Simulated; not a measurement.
# B4TePd3: what a guessed cell relaxes into, part 2 of 2

Aim: relax a trial structure of B4TePd3 and see where it ends.

DFT PBE, scalar-relativistic, plane waves, PAW.

## 4. Spin check on a coarse mesh

File input.yaml:

```yaml
crystal:
  lattice:
    - [4.6513813268, 0.0, 0.0]
    - [0.0, 4.6513813268, 0.0]
    - [0.0, 0.0, 4.6513813268]
  atoms:
    - { symbol: B, position: [0.5, 0.5, 0.5] }
    - { symbol: B, position: [0.5, 0.0, 0.0] }
    - { symbol: B, position: [0.0, 0.5, 0.0] }
    - { symbol: B, position: [0.0, 0.0, 0.5] }
    - { symbol: Te, position: [0.0, 0.0, 0.0] }
    - { symbol: Pd, position: [0.0, 0.5, 0.5], spin: 1.0 }
    - { symbol: Pd, position: [0.5, 0.0, 0.5], spin: 1.0 }
    - { symbol: Pd, position: [0.5, 0.5, 0.0], spin: 1.0 }
basis:
  ecutwfc: 420
kpoints:
  mp_grid: { grid: [4, 4, 4] }
hamiltonian:
  xc: pbe
scf:
  occupations: { method: gaussian, width: 0.1 }
  lower_state_search: "off"
output:
  forces: true
  stress: true
  eigenvalues: true
  populations: true
magnetization:
  spin_polarized: true
```

Run with:

```bash
$ dft run input.yaml --threads 1 --pin off --max-ram 2560MiB --backend cpu --events-out ev --progress --plain --runs-dir out
```

What it wrote, cut to the lines that bear on the results:

```text
[...]
SCF converged after 14 iterations
Magnetization: -0.0000 μB (41.0000 up, 41.0000 down)
Absolute magnetization: 0.0000 μB (∫|ρ↑−ρ↓|, with the PAW one-centre terms)
Spin contamination: 0.0000 ħ² per cell (⟨S²⟩ above its minimum at these occupations)
[...]
Free energy (F): -28516.162296 eV
[...]
E sigma→0 (E₀):  -28516.160102 eV
Entropy (-TS):   -0.004388 eV (-0.549 meV/atom)
Fermi energy:    15.336111 eV
[...]
--- Forces (eV/Å), atoms counted from 1 ---
  atom   1  B      0.00000000    -0.00000000     0.00000000
  atom   2  B     -0.00000000     0.00000000    -0.00000000
  atom   3  B     -0.00000000     0.00000000    -0.00000000
  atom   4  B     -0.00000000     0.00000000    -0.00000000
  atom   5  Te    -0.00000000     0.00000000    -0.00000000
  atom   6  Pd     0.00000000    -0.00000000     0.00000000
  atom   7  Pd     0.00000000    -0.00000000    -0.00000000
  atom   8  Pd     0.00000000    -0.00000000     0.00000000
[...]
--- Stress (GPa, compression-positive) ---
        0.287676       0.000000       0.000000
        0.000000       0.287676       0.000000
        0.000000       0.000000       0.287676
  P = ⅓ Tr σ = 0.2877 GPa (2.877 kbar)
--- Band table (eV; the first three rows and the last of 20) ---
[...]
--- Löwdin populations: 8 sites ---
  site symbol       q [e]    m [muB]
     0      B      4.0162     0.0000
     1      B      4.0040    -0.0000
     2      B      4.0040    -0.0000
     3      B      4.0040    -0.0000
     4     Te     14.6135     0.0000
     5     Pd     16.9833    -0.0000
     6     Pd     16.9833    -0.0000
     7     Pd     16.9833    -0.0000
  spilling = 0.004980 (of n_electrons = 82.000000)
```

Wall time 21 s (1 thread of Arm Neoverse N1, shared host); peak memory 0.47 GiB.

By site:

| atom | Löwdin electrons |
| --- | --- |
| B1 | 4.02 |
| B2 | 4.00 |
| B3 | 4.00 |
| B4 | 4.00 |
| Te5 | 14.61 |
| Pd6 | 16.98 |
| Pd7 | 16.98 |
| Pd8 | 16.98 |

The Löwdin counts miss 0.41 of the 82 electrons, which the atomic orbitals do not span, so they are no charges.

The same cell is solved with trial moments on Pd. The largest site moment that stays is 0.00 μB and the cell's total 0.00 μB. The workflow keeps spin only above 0.25 μB on a site, so the next run goes without spin.

## 5. Full relaxation

The end of the coarse run is made exact in the group found at a tolerance of 0.06 Å and reduced to its primitive cell.

File input.yaml:

```yaml
crystal:
  lattice:
    - [4.6513813268, 0.0, 0.0]
    - [0.0, 4.6513813268, 0.0]
    - [0.0, 0.0, 4.6513813268]
  atoms:
    - { symbol: B, position: [0.5, 0.5, 0.5] }
    - { symbol: B, position: [0.5, 0.0, 0.0] }
    - { symbol: B, position: [0.0, 0.5, 0.0] }
    - { symbol: B, position: [0.0, 0.0, 0.5] }
    - { symbol: Te, position: [0.0, 0.0, 0.0] }
    - { symbol: Pd, position: [0.0, 0.5, 0.5] }
    - { symbol: Pd, position: [0.5, 0.0, 0.5] }
    - { symbol: Pd, position: [0.5, 0.5, 0.0] }
basis:
  ecutwfc: 420
kpoints:
  mp_grid: { grid: [8, 8, 8] }
hamiltonian:
  xc: pbe
scf:
  occupations: { method: gaussian, width: 0.1 }
output:
  forces: true
  stress: true
  eigenvalues: true
relax:
  adjacent_minimum: "off"
  f_tol: 0.01
  max_steps: 80
  cell: { stress_tol: 0.05 }
```

Run with:

```bash
$ dft run input.yaml --threads 1 --pin off --max-ram 2560MiB --backend cpu --events-out ev --progress --plain --runs-dir out
```

What it wrote, cut to the lines that bear on the results:

```text
Warning: RAYON_NUM_THREADS=1 ignored (pool sized by the plan → 1); use --threads N
[...]
[... 5 set-up lines as earlier in the session ...]
[...]
Crystal: 8 atoms, lattice volume = 100.634 Å³
Basis set: ecut = 420 eV, 1935 PW (Γ), exchange–correlation on 64×64×64 points (8 copies of the dense FFT grid, shifted against one another)
Bands: 50, of which v1, the nominal top of the filled ones, is band 41 counted from 1 (40 counted from 0)
[... 1 set-up line as earlier in the session ...]
Space group: Pm-3m (ITA 221), of the structure as read, at distance tolerance 4.7e-5 Å
k-points: 35 of 512
[...]
  cell:  # Å, volume = 100.1758 Å³
    - [4.644307979547549, 1.0432120532097527e-34, 9.62964972193618e-35]
    - [-1.5246945393065616e-34, 4.644307979547549, 0.0]
    - [9.62964972193618e-35, 0.0, 4.644307979547549]
  atoms:
    - { symbol: B, position: [0.49999999999999994, 0.49999999999999994, 0.49999999999999994] }
    - { symbol: B, position: [0.49999999999999994, 2.442954309500369e-38, -8.423980350512374e-40] }
    - { symbol: B, position: [-1.3478368658586858e-38, 0.49999999999999994, -7.581582337425221e-39] }
    - { symbol: B, position: [-5.227125943527307e-47, -3.6223115629503496e-38, 0.49999999999999994] }
    - { symbol: Te, position: [-4.043510584141085e-38, 3.790791170602871e-38, -8.423980538799499e-40] }
    - { symbol: Pd, position: [8.087021160760449e-38, 0.49999999999999994, 0.49999999999999994] }
    - { symbol: Pd, position: [0.49999999999999994, -2.5271941113545262e-39, 0.49999999999999994] }
    - { symbol: Pd, position: [0.49999999999999994, 0.49999999999999994, 1.263597056969812e-38] }
```

Wall time 74 s (1 thread of Arm Neoverse N1, shared host); peak memory 0.51 GiB.

Relaxation path:

```csv
step,energy from step 1 (eV/cell),largest force component (eV/Å),pressure (GPa),volume (Å³)
1,0.0000,0.0000,-0.73,100.63
2,-0.0014,0.0000,0.18,100.06
3,-0.0014,0.0000,0.00,100.18
4,-0.0011,0.0000,0.00,100.18
```

Step 1 is the start. Step 4 repeats the geometry before it on a plane-wave basis chosen anew for that cell, so its energy need not be comparable with the rows above.

|  | before | after | change |
| --- | --- | --- | --- |
| a (Å) | 4.651 | 4.644 | -0.2 % |
| b (Å) | 4.651 | 4.644 | -0.2 % |
| c (Å) | 4.651 | 4.644 | -0.2 % |
| volume (Å³/atom) | 12.58 | 12.52 | -0.5 % |
| shortest distance (Å) | 2.326 | 2.322 | -0.2 % |
| space group (0.01 Å) | Pm-3m | Pm-3m | same |

The run keeps the 48 symmetry operations of the start, so it could not have lowered the symmetry.

## 6. A run with other settings

input.yaml: that of step 5 with these lines changed.

```diff
@@ -2,5 +2,5 @@
   lattice:
-    - [4.6513813268, 0.0, 0.0]
-    - [0.0, 4.6513813268, 0.0]
-    - [0.0, 0.0, 4.6513813268]
+    - [4.6443079795, 0.0, 0.0]
+    - [0.0, 4.6443079795, 0.0]
+    - [0.0, 0.0, 4.6443079795]
   atoms:
@@ -21,11 +21,7 @@
 scf:
-  occupations: { method: gaussian, width: 0.1 }
+  occupations: { method: fixed }
+  max_iter: 60
 output:
   forces: true
+  eigenvalues: true
   stress: true
-  eigenvalues: true
-relax:
-  adjacent_minimum: "off"
-  f_tol: 0.01
-  max_steps: 80
-  cell: { stress_tol: 0.05 }
```

Run with:

```bash
$ dft run input.yaml --threads 1 --pin off --max-ram 2560MiB --backend cpu --events-out ev --progress --plain --runs-dir out
```

What it wrote, cut to the lines that bear on the results:

```text
Warning: RAYON_NUM_THREADS=1 ignored (pool sized by the plan → 1); use --threads N
[...]
[... 5 set-up lines as earlier in the session ...]
[...]
Crystal: 8 atoms, lattice volume = 100.176 Å³
Basis set: ecut = 420 eV, 1935 PW (Γ), exchange–correlation on 64×64×64 points (8 copies of the dense FFT grid, shifted against one another)
Bands: 50, of which v1, the nominal top of the filled ones, is band 41 counted from 1 (40 counted from 0)
[... 1 set-up line as earlier in the session ...]
Space group: Pm-3m (ITA 221), of the structure as read, at distance tolerance 4.6e-5 Å
k-points: 35 of 512
[...]
SCF iter   1: F=—  HF=-28515.906612 eV  |F-HF|=—  |Δ(HF+E_count)|=         —  Δρ=9.35e-3  dr2=1.89e-1  ethr=1.77e-3  ⟨swp⟩=4.6  Hψ=5835  notcnv=0  defer=221
[...]
WARN: a fill by count may have filled part of one level: at k-index 15 the highest filled band, 14.799288 eV, and the lowest empty band, 14.799288 eV, stand 1.776e-15 eV apart, within the solve's uncertainty, 3.162e-4 eV. If they are one level, whatever splits it, however little, can move [...]
SCF converged after 8 iterations
Free energy (F): -28515.878825 eV
[...]
E sigma→0 (E₀):  -28515.878825 eV
Fermi energy:    16.937076 eV
[...]
--- Forces (eV/Å), atoms counted from 1 ---
  atom   1  B      0.00000000    -0.00000000    -0.00000000
  atom   2  B      0.00000000    -0.00000000     0.00000000
  atom   3  B     -0.00000000    -0.00000000    -0.00000000
  atom   4  B      0.00000000     0.00000000    -0.00000000
  atom   5  Te    -0.00000000    -0.00000000    -0.00000000
  atom   6  Pd     0.00000000     0.00000000     0.00000000
  atom   7  Pd    -0.00000000    -0.00000000    -0.00000000
  atom   8  Pd     0.00000000     0.00000000    -0.00000000
[...]
--- Stress (GPa, compression-positive) ---
        0.565835       0.000000       0.000000
        0.000000       0.565835       0.000000
        0.000000       0.000000       0.565835
  P = ⅓ Tr σ = 0.5658 GPa (5.658 kbar)
--- Band table (eV; the first three rows and the last of 35) ---
[...]
```

Wall time 21 s (1 thread of Arm Neoverse N1, shared host); peak memory 0.48 GiB.

## 7. A look at that input

The program finished normally, with warnings (band overlap at count, metallic iterate, unresolved pair at count). Its log warns: «a fill by count may have filled part of one level: at k-index 15 the highest filled band, 14.799288 eV, and the lowest empty band, 14.799288 eV ...»

Look at the input: scf.occupations.method is fixed; scf.occupations.width is missing. The risk: fixed occupations where they can't hold. The run converged, but that does not make its result sound.

The way back: set scf.occupations.method to gaussian and scf.occupations.width to 0.1.

| run | ending | energy change | pressure (GPa) | gap (eV) | force (eV/Å) | cycles | time |
| --- | --- | --- | --- | --- | --- | --- | --- |
| step 5 | converged | 0 | 0.0 | 0.00 | 0.00 | - | 74 s |
| altered | converged | +32.0 meV/atom (σ→0) | 0.6 | 0.00 | 0.00 | 8 | 21 s |

Changing the smearing moves the energy by +32.0 meV/atom (σ→0 values), and the pressure goes from 0.0 to 0.6 GPa.

## 8. Results

The summary covers parts 1 to 2. Changes of volume or cell count from the first structure of part 1.

| quantity | value |
| --- | --- |
| symmetry at the end (tolerance 0.05 Å) | space group Pm-3m (No. 221) |
| conventional cell | a = 4.644 Å, b = 4.644 Å, c = 4.644 Å, α = 90.00°, β = 90.00°, γ = 90.00° |
| volume | 12.52 Å³/atom |
| energy over the elements | +0.75 eV/atom |
| gap on the mesh | none (metal) |

**Reading.** The space group Pm-3m (No. 221) is kept, and the volume per atom grows by 39.9 % from the first guess. The formation energy is positive, so the separate elements lie lower. No finished test with a distortion of lower symmetry is shown, so the end may be a saddle point. Spin-orbit coupling is left out for Te. Other magnetic orders were not searched.
